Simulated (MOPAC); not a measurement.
**AlSiH3Br2O (SMILES [SiH3][O][Al]([Br])[Br]), step by step**

Wanted: a structure relaxation (singlet AlSiH3Br2O, PM7), then a structure relaxation (singlet AlSiH3Br2O, PM7), then a calculation of the kind “saddle” (singlet AlSiH3Br2O, PM7), then a transition-state search (singlet AlSiH3Br2O, PM7), then the harmonic vibrations (singlet AlSiH3Br2O, PM7), then the intrinsic reaction coordinate (singlet AlSiH3Br2O, PM7) of AlBr2H3OSi. 

Program for the calculation: MOPAC 23.2.5.

7 further runs of the same task are left out: 2 that didn't finish, 5 set aside as unsound or not needed.

**1. The molecule**

AlSiH3Br2O: 8 atoms, total charge 0, spin state singlet. SMILES: `[SiH3][O][Al]([Br])[Br]`. The shape comes from a force field and isn't a relaxed structure. The run starts from this shape.

Bond lengths: Si1–O2 1.776 Å, O2–Al3 1.847 Å, Al3–Br4 2.286 Å, Al3–Br5 2.402 Å, Si1–H6 1.455 Å, Si1–H7 1.448 Å, Si1–H8 1.447 Å. Angles: Si1–O2–Al3 105.7°, O2–Al3–Br4 122.1°, O2–Al3–Br5 118.9°, Br4–Al3–Br5 118.8°, O2–Si1–H6 105.9°, O2–Si1–H7 109.7°, O2–Si1–H8 107.1°, H6–Si1–H7 111.5°, H6–Si1–H8 110.2°, H7–Si1–H8 112.1°.

**2. A geometry optimisation at PM7 (run 1)**

Contents of run.mop:

```
CYCLES=200 GNORM=0.2 PM7 AUX(PRECISION=6) T=10M THREADS=1
AlBr2H3OSi

Si     0.113000 +1    -0.747700 +1     1.127600 +1
O     -0.441200 +1     0.891800 +1     0.727500 +1
Al    -0.245400 +1     1.054700 +1    -1.102100 +1
Br    -1.893500 +1     0.437300 +1    -2.561100 +1
Br     1.872500 +1     1.769200 +1    -1.982500 +1
H     -0.085000 +1    -0.897700 +1     2.561700 +1
H      1.507500 +1    -0.893300 +1     0.765900 +1
H     -0.735600 +1    -1.671400 +1     0.407100 +1
```

On the command line:

```console
$ mopac run.mop
```

run.out, cut to the lines that bear on the results:

```text
MOPAC v23.2.5
PM7 CALCULATION RESULTS
[...]
 *  GNORM      - EXIT WHEN GRADIENT NORM DROPS BELOW 0.200
[...]
           Empirical Formula: H3 O Si Al Br2  =     8 atoms
      MOLECULAR POINT GROUP   :   Cs
[...]
 CYCLE:     1 TIME:   1.125 TIME LEFT:  9.98M  GRAD.:   192.876 HEAT: -118.3071
[...]
 CYCLE:    40 TIME:   0.008 TIME LEFT:  9.96M  GRAD.:     0.164 HEAT: -182.0481
[...]
     SCF FIELD WAS ACHIEVED
[...]
          FINAL HEAT OF FORMATION =       -182.04810 KCAL/MOL =    -761.68925 KJ/MOL
          COSMO AREA              =        170.62 SQUARE ANGSTROMS
          COSMO VOLUME            =        168.80 CUBIC ANGSTROMS
          GRADIENT NORM           =          0.16399          =       0.05798 PER ATOM
          IONIZATION POTENTIAL    =          9.726139 EV
          HOMO LUMO ENERGIES (EV) =         -9.726  0.544
          NO. OF FILLED LEVELS    =         15
          MOLECULAR WEIGHT        =        233.8981         POINT GROUP:  Cs
[...]
                             CARTESIAN COORDINATES
   1   Si        0.050398489    -0.768665183     1.508961172
   2    O       -0.009316961     0.006565713     0.125453875
   3   Al       -0.072566451     0.830909202    -1.358543429
   4   Br       -1.802358366     0.760281714    -2.550210807
   5   Br        1.578492303     1.938888376    -2.039696373
   6    H       -0.415175647     0.087557920     2.592618741
   7    H        1.416405068    -1.183970068     1.803189971
   8    H       -0.792544710    -1.957099454     1.463601198
           Empirical Formula: H3 O Si Al Br2  =     8 atoms
      MOLECULAR POINT GROUP   :   Cs
[...]
              NET ATOMIC CHARGES AND DIPOLE CONTRIBUTIONS
  ATOM NO.   TYPE          CHARGE      No. of ELECS.   s-Pop       p-Pop       d-Pop
    1         Si           0.212858        3.7871     0.89863     2.67098     0.21753
    2          O          -0.578019        6.5780     1.58287     4.99515
    3         Al           0.293895        2.7061     0.20567     1.58385     0.91658
    4         Br          -0.029812        7.0298     1.80531     5.22249     0.00202
    5         Br          -0.029890        7.0299     1.80533     5.22253     0.00202
    6          H           0.043569        0.9564     0.95643
    7          H           0.043702        0.9563     0.95630
    8          H           0.043697        0.9563     0.95630
 DIPOLE           X         Y         Z       TOTAL
 POINT-CHG.     0.051    -0.659     1.163     1.338
 HYBRID        -0.005     0.049    -0.062     0.079
 SUM            0.045    -0.611     1.101     1.260
[...]
 * JOB ENDED NORMALLY *
[...]
```

It took 3 s on 1 thread of Arm Neoverse N1, shared host.

Steps, from the record of the run:

```
step  energy from the first frame kept (eV)  largest force (eV/Å)
   0                                 0.0000                5.3396
   2                                -1.1550                5.5892
   4                                -1.9437                1.7473
   6                                -2.0745                0.7556
   8                                -2.2139                0.4348
  10                                -2.4174                0.9255
  12                                -2.6111                0.7536
  14                                -2.7049                0.3366
  16                                -2.7242                0.3824
  18                                -2.7450                0.1831
  20                                -2.7551                0.1143
  22                                -2.7593                0.0645
  24                                -2.7609                0.0599
  26                                -2.7615                0.0214
  28                                -2.7618                0.0240
  30                                -2.7620                0.0297
  32                                -2.7624                0.0388
  34                                -2.7638                0.0423
  36                                -2.7640                0.0181
  38                                -2.7641                0.0110
  39                                -2.7641                0.0039
```

After the run. Bond lengths: Si1–O2 1.587 Å, O2–Al3 1.699 Å, Al3–Br4 2.102 Å, Al3–Br5 2.102 Å, Si1–H6 1.457 Å, Si1–H7 1.458 Å, Si1–H8 1.458 Å. Angles: Si1–O2–Al3 179.8°, O2–Al3–Br4 120.6°, O2–Al3–Br5 120.6°, Br4–Al3–Br5 118.7°, O2–Si1–H6 110.4°, O2–Si1–H7 110.5°, O2–Si1–H8 110.4°, H6–Si1–H7 108.5°, H6–Si1–H8 108.5°, H7–Si1–H8 108.4°.

**3. Base: a geometry optimisation at PM7 (run 2)**

Contents of input.mop:

```
PM7 GNORM=0.2 CYCLES=200 AUX(PRECISION=6) T=10M THREADS=1
AlBr2H3OSi charge 0

Si     0.113000 +1    -0.747700 +1     1.127600 +1
O     -0.441200 +1     0.891800 +1     0.727500 +1
Al    -0.245400 +1     1.054700 +1    -1.102100 +1
Br    -1.893500 +1     0.437300 +1    -2.561100 +1
Br     1.872500 +1     1.769200 +1    -1.982500 +1
H     -0.806525 +1     1.475739 +1     1.528645 +1
H      1.507500 +1    -0.893300 +1     0.765900 +1
H     -0.735600 +1    -1.671400 +1     0.407100 +1
```

On the command line:

```console
$ mopac input.mop
```

input.out:

```text
MOPAC v23.2.5
PM7 CALCULATION RESULTS

 *  PM7        - The PM7 Hamiltonian to be used
 *  THREADS=1  - MULTI-THREADING NOT USED
 *  CYCLES=    - DO A MAXIMUM OF 200 STEPS
 *  GNORM      - EXIT WHEN GRADIENT NORM DROPS BELOW 0.200
 *  AUX        - OUTPUT AUXILIARY INFORMATION
PM7 GNORM=0.2 CYCLES=200 AUX(PRECISION=6) T=10M THREADS=1
 AlBr2H3OSi charge 0

   ATOM   CHEMICAL          X               Y               Z
  NUMBER   SYMBOL      (ANGSTROMS)     (ANGSTROMS)     (ANGSTROMS)

     1      Si          0.11300000  *  -0.74770000  *   1.12760000  *
     2       O         -0.44120000  *   0.89180000  *   0.72750000  *
     3      Al         -0.24540000  *   1.05470000  *  -1.10210000  *
     4      Br         -1.89350000  *   0.43730000  *  -2.56110000  *
     5      Br          1.87250000  *   1.76920000  *  -1.98250000  *
     6       H         -0.80652500  *   1.47573900  *   1.52864500  *
     7       H          1.50750000  *  -0.89330000  *   0.76590000  *
     8       H         -0.73560000  *  -1.67140000  *   0.40710000  *

          CARTESIAN COORDINATES

    NO.       ATOM           X           Y           Z

     1        Si          0.1130     -0.7477      1.1276
     2         O         -0.4412      0.8918      0.7275
     3        Al         -0.2454      1.0547     -1.1021
     4        Br         -1.8935      0.4373     -2.5611
     5        Br          1.8725      1.7692     -1.9825
     6         H         -0.8065      1.4757      1.5286
     7         H          1.5075     -0.8933      0.7659
     8         H         -0.7356     -1.6714      0.4071

           Empirical Formula: H3 O Si Al Br2  =     8 atoms

      MOLECULAR POINT GROUP   :   C1

      RHF CALCULATION, NO. OF DOUBLY OCCUPIED LEVELS = 15

          Geometry optimization using EF

 ALL CONVERGERS ARE NOW FORCED ON
 SHIFT=10, PULAY ON, CAMP-KING ON
 AND ITERATION COUNTER RESET

          DIAGONAL MATRIX USED AS START HESSIAN

 CYCLE:     1 TIME:   1.129 TIME LEFT:  9.98M  GRAD.:   160.563 HEAT: -69.55495
 CYCLE:     2 TIME:   0.012 TIME LEFT:  9.98M  GRAD.:   103.552 HEAT: -92.34827

 ALL CONVERGERS ARE NOW FORCED ON
 SHIFT=10, PULAY ON, CAMP-KING ON
 AND ITERATION COUNTER RESET

 CYCLE:     3 TIME:   1.117 TIME LEFT:  9.96M  GRAD.:   129.050 HEAT: -105.8162
 CYCLE:     4 TIME:   0.020 TIME LEFT:  9.96M  GRAD.:    61.517 HEAT: -111.5366

 ALL CONVERGERS ARE NOW FORCED ON
 SHIFT=10, PULAY ON, CAMP-KING ON
 AND ITERATION COUNTER RESET

 CYCLE:     5 TIME:   1.129 TIME LEFT:  9.94M  GRAD.:    41.551 HEAT: -114.0764
 CYCLE:     6 TIME:   0.012 TIME LEFT:  9.94M  GRAD.:    24.791 HEAT: -116.6482
 CYCLE:     7 TIME:   0.008 TIME LEFT:  9.94M  GRAD.:    31.491 HEAT: -117.8432
 CYCLE:     8 TIME:   0.008 TIME LEFT:  9.94M  GRAD.:    19.260 HEAT: -118.6552
 CYCLE:     9 TIME:   0.012 TIME LEFT:  9.94M  GRAD.:    18.894 HEAT: -119.3022
 CYCLE:    10 TIME:   0.008 TIME LEFT:  9.94M  GRAD.:    15.156 HEAT: -120.0945
 CYCLE:    11 TIME:   0.012 TIME LEFT:  9.94M  GRAD.:    12.806 HEAT: -120.7084
 CYCLE:    12 TIME:   0.012 TIME LEFT:  9.94M  GRAD.:     9.530 HEAT: -121.0728
 CYCLE:    13 TIME:   0.008 TIME LEFT:  9.94M  GRAD.:     6.503 HEAT: -121.2473
 CYCLE:    14 TIME:   0.012 TIME LEFT:  9.94M  GRAD.:     7.999 HEAT: -121.4037
[... 97 lines of further cycles ...]
 CYCLE:   112 TIME:   0.008 TIME LEFT:  9.92M  GRAD.:     1.004 HEAT: -124.7233
 CYCLE:   113 TIME:   0.008 TIME LEFT:  9.92M  GRAD.:     0.860 HEAT: -124.7240
 CYCLE:   114 TIME:   0.012 TIME LEFT:  9.92M  GRAD.:     0.674 HEAT: -124.7250
 CYCLE:   115 TIME:   0.008 TIME LEFT:  9.92M  GRAD.:     0.360 HEAT: -124.7261
 CYCLE:   116 TIME:   0.012 TIME LEFT:  9.92M  GRAD.:     0.389 HEAT: -124.7267
 CYCLE:   117 TIME:   0.008 TIME LEFT:  9.92M  GRAD.:     0.470 HEAT: -124.7269
 CYCLE:   118 TIME:   0.012 TIME LEFT:  9.92M  GRAD.:     0.367 HEAT: -124.7270
 CYCLE:   119 TIME:   0.008 TIME LEFT:  9.92M  GRAD.:     0.348 HEAT: -124.7271
 CYCLE:   120 TIME:   0.008 TIME LEFT:  9.92M  GRAD.:     0.284 HEAT: -124.7271
 CYCLE:   121 TIME:   0.008 TIME LEFT:  9.92M  GRAD.:     0.154 HEAT: -124.7272

     GRADIENT =  0.15394 IS LESS THAN CUTOFF =  0.20000

 -------------------------------------------------------------------------------
 PM7 GNORM=0.2 CYCLES=200 AUX(PRECISION=6) T=10M THREADS=1
 AlBr2H3OSi charge 0

     GEOMETRY OPTIMISED USING EIGENVECTOR FOLLOWING (EF).
     SCF FIELD WAS ACHIEVED

                              PM7 CALCULATION

          FINAL HEAT OF FORMATION =       -124.72721 KCAL/MOL =    -521.85865 KJ/MOL

          COSMO AREA              =        166.93 SQUARE ANGSTROMS
          COSMO VOLUME            =        168.23 CUBIC ANGSTROMS

          GRADIENT NORM           =          0.15394          =       0.05443 PER ATOM
          IONIZATION POTENTIAL    =          7.391664 EV
          HOMO LUMO ENERGIES (EV) =         -7.392 -0.577
          NO. OF FILLED LEVELS    =         15
          MOLECULAR WEIGHT        =        233.8981         POINT GROUP:  Cs

          MOLECULAR DIMENSIONS (Angstroms)

            Atom       Atom       Distance
            H     7   Br     4     5.63204
           Br     5    H     6     4.10932
            H     8   Br     4     2.59170

          SCF CALCULATIONS        =        133

          WALL-CLOCK TIME         =      4.648 SECONDS
          COMPUTATION TIME        =      4.469 SECONDS

   ATOM   CHEMICAL          X               Y               Z
  NUMBER   SYMBOL      (ANGSTROMS)     (ANGSTROMS)     (ANGSTROMS)

     1      Si          0.56390801  *  -0.43054303  *   1.39277642  *
     2       O         -0.55332216  *   0.01913602  *   0.09461844  *
     3      Al         -0.25422078  *   0.88526647  *  -1.46705381  *
     4      Br         -1.97556342  *   1.11768239  *  -2.58687585  *
     5      Br          1.71089339  *   1.42058913  *  -1.73792507  *
     6       H         -1.51325907  *  -0.24097811  *   0.23006467  *
     7       H          0.65246374  *   0.60799835  *   2.36828037  *
     8       H          1.10788037  *  -1.73067736  *   1.16515353  *

                             CARTESIAN COORDINATES

   1   Si        0.563908013    -0.430543029     1.392776419
   2    O       -0.553322162     0.019136020     0.094618444
   3   Al       -0.254220783     0.885266467    -1.467053807
   4   Br       -1.975563425     1.117682386    -2.586875849
   5   Br        1.710893395     1.420589131    -1.737925073
   6    H       -1.513259071    -0.240978113     0.230064672
   7    H        0.652463743     0.607998345     2.368280371
   8    H        1.107880366    -1.730677357     1.165153525

           Empirical Formula: H3 O Si Al Br2  =     8 atoms

      MOLECULAR POINT GROUP   :   Cs

                  EIGENVALUES
 -31.91319 -29.48554 -27.96370 -19.69412 -17.14970 -15.33374 -13.37295 -12.85155
 -12.52089 -12.47438 -12.14008 -12.09137 -11.18389 -11.16768  -7.39166  -0.57708
   0.26793   1.67925   2.04497   2.58319   4.04207   5.64550   9.06232  17.34374
  17.64602  18.64345  19.20539  20.33746  21.94997  22.50004  23.22078  23.35377
  23.89701 248.19767 248.99540 249.16884 249.87246 249.99342 250.97842 250.98081
 252.90787 253.07740 253.92098

              NET ATOMIC CHARGES AND DIPOLE CONTRIBUTIONS

  ATOM NO.   TYPE          CHARGE      No. of ELECS.   s-Pop       p-Pop       d-Pop
    1         Si          -0.329148        4.3291     0.77782     3.39891     0.15242
    2          O          -0.466972        6.4670     1.59552     4.87145
    3         Al           0.176557        2.8234     0.21434     1.71080     0.89830
    4         Br           0.089597        6.9104     1.78563     5.12252     0.00226
    5         Br           0.146912        6.8531     1.77717     5.07355     0.00238
    6          H           0.407405        0.5926     0.59260
    7          H          -0.012162        1.0122     1.01216
    8          H          -0.012189        1.0122     1.01219
 DIPOLE           X         Y         Z       TOTAL
 POINT-CHG.    -2.573     2.466    -5.754     6.769
 HYBRID        -1.044    -0.317     0.209     1.111
 SUM           -3.617     2.150    -5.545     6.961

          ATOMIC ORBITAL ELECTRON POPULATIONS

     Atom    s        px        py        pz      x^2-y^2     xz        z^2       yz        xy
    1 Si   0.77782   1.28404   1.17826   0.93660   0.02723   0.03406   0.02959   0.04041   0.02113
    2  O   1.59552   1.41145   1.77384   1.68616
    3 Al   0.21434   0.62932   0.51057   0.57091   0.19741   0.22875   0.17089   0.11870   0.18256
    4 Br   1.78563   1.71203   1.70623   1.70426   0.00036   0.00034   0.00063   0.00035   0.00058
    5 Br   1.77717   1.68986   1.68614   1.69755   0.00043   0.00088   0.00015   0.00018   0.00073
    6  H   0.59260
    7  H   1.01216
    8  H   1.01219

 *                    *
 * JOB ENDED NORMALLY *
 *                    *

 TOTAL JOB TIME:             4.65 SECONDS

 == MOPAC DONE ==
```

Run time: 5.1 s. Hardware: 1 thread of Arm Neoverse N1, shared host.

The path in brief:

```
step  energy from the first frame kept (eV)  largest force (eV/Å)
   0                                 0.0000                4.3598
   5                                -2.0422                0.6777
  10                                -2.2182                0.2876
  15                                -2.2744                0.2826
  20                                -2.3086                0.0602
  25                                -2.3116                0.1027
  30                                -2.3123                0.0127
  35                                -2.3125                0.0128
  40                                -2.3135                0.0308
  45                                -2.3145                0.0279
  50                                -2.3177                0.1242
  55                                -2.3382                0.1876
  60                                -2.3523                0.1174
  65                                -2.3559                0.0612
  70                                -2.3615                0.1170
  75                                -2.3731                0.0646
  80                                -2.3785                0.0618
  85                                -2.3843                0.1400
  90                                -2.3874                0.0865
  95                                -2.3902                0.0398
 100                                -2.3917                0.0232
 105                                -2.3920                0.0162
 110                                -2.3923                0.0508
 115                                -2.3925                0.0088
 120                                -2.3925                0.0036
```

After the run. Bond lengths: Si1–O2 1.771 Å, O2–Al3 1.811 Å, Al3–Br4 2.067 Å, Al3–Br5 2.055 Å, O2–H6 1.004 Å, Si1–H7 1.428 Å, Si1–H8 1.428 Å. Angles: Si1–O2–Al3 130.5°, O2–Al3–Br4 112.6°, O2–Al3–Br5 113.3°, Br4–Al3–Br5 134.1°, Si1–O2–H6 116.0°, Al3–O2–H6 113.5°, O2–Si1–H7 110.8°, O2–Si1–H8 110.8°, H7–Si1–H8 138.4°.

**4. A calculation of the kind “saddle” at PM7 (run 3)**

Contents of albr2h3osi.mop:

```
PM7 XYZ SADDLE THREADS=1 AUX(PRECISION=6)
AlBr2H3OSi, PM7

Si     0.050398    -0.768665     1.508961
O     -0.009317     0.006566     0.125454
Al    -0.072566     0.830909    -1.358543
Br    -1.802358     0.760282    -2.550211
Br     1.578492     1.938888    -2.039696
H     -0.415176     0.087558     2.592619
H      1.416405    -1.183970     1.803190
H     -0.792545    -1.957099     1.463601

Si     0.563908    -0.430543     1.392776
O     -0.553322     0.019136     0.094618
Al    -0.254221     0.885266    -1.467054
Br    -1.975563     1.117682    -2.586876
Br     1.710893     1.420589    -1.737925
H     -1.513259    -0.240978     0.230065
H      0.652464     0.607998     2.368280
H      1.107880    -1.730677     1.165154
```

On the command line:

```console
$ mopac albr2h3osi.mop
```

albr2h3osi.out, cut to the lines that bear on the results:

```text
MOPAC v23.2.5
PM7 CALCULATION RESULTS
[...]
           Empirical Formula: H3 O Si Al Br2  =     8 atoms
      MOLECULAR POINT GROUP   :   Cs
[...]
 GRADIENT NORM       0.373861
[...]
 GRADIENT NORM       1.654014
[...]
 GRADIENT NORM      22.862643
[...]
     SCF FIELD WAS ACHIEVED
[...]
          FINAL HEAT OF FORMATION =       -109.94248 KCAL/MOL =    -459.99936 KJ/MOL
          COSMO AREA              =        168.92 SQUARE ANGSTROMS
          COSMO VOLUME            =        169.09 CUBIC ANGSTROMS
          GRADIENT NORM           =          5.34530          =       1.88985 PER ATOM
          IONIZATION POTENTIAL    =          8.228132 EV
          HOMO LUMO ENERGIES (EV) =         -8.228  0.114
          NO. OF FILLED LEVELS    =         15
          MOLECULAR WEIGHT        =        233.8981         POINT GROUP:  Cs
[...]
              NET ATOMIC CHARGES AND DIPOLE CONTRIBUTIONS
  ATOM NO.   TYPE          CHARGE      No. of ELECS.   s-Pop       p-Pop       d-Pop
    1         Si          -0.157472        4.1575     0.86775     3.11737     0.17236
    2          O          -0.586814        6.5868     1.63319     4.95363
    3         Al           0.225705        2.7743     0.21029     1.65349     0.91052
    4         Br           0.037222        6.9628     1.79381     5.16690     0.00206
    5         Br           0.028804        6.9712     1.79579     5.17329     0.00212
    6          H           0.445348        0.5547     0.55465
    7          H           0.003737        0.9963     0.99626
    8          H           0.003470        0.9965     0.99653
 DIPOLE           X         Y         Z       TOTAL
 POINT-CHG.    -2.316     0.632    -1.933     3.083
 HYBRID         0.816     0.224    -0.231     0.877
 SUM           -1.501     0.856    -2.164     2.769
[...]
 * JOB ENDED NORMALLY *
[...]
```

It took 14 s on 1 thread of Arm Neoverse N1, shared host.

(Part 1 of 2 ends here.)
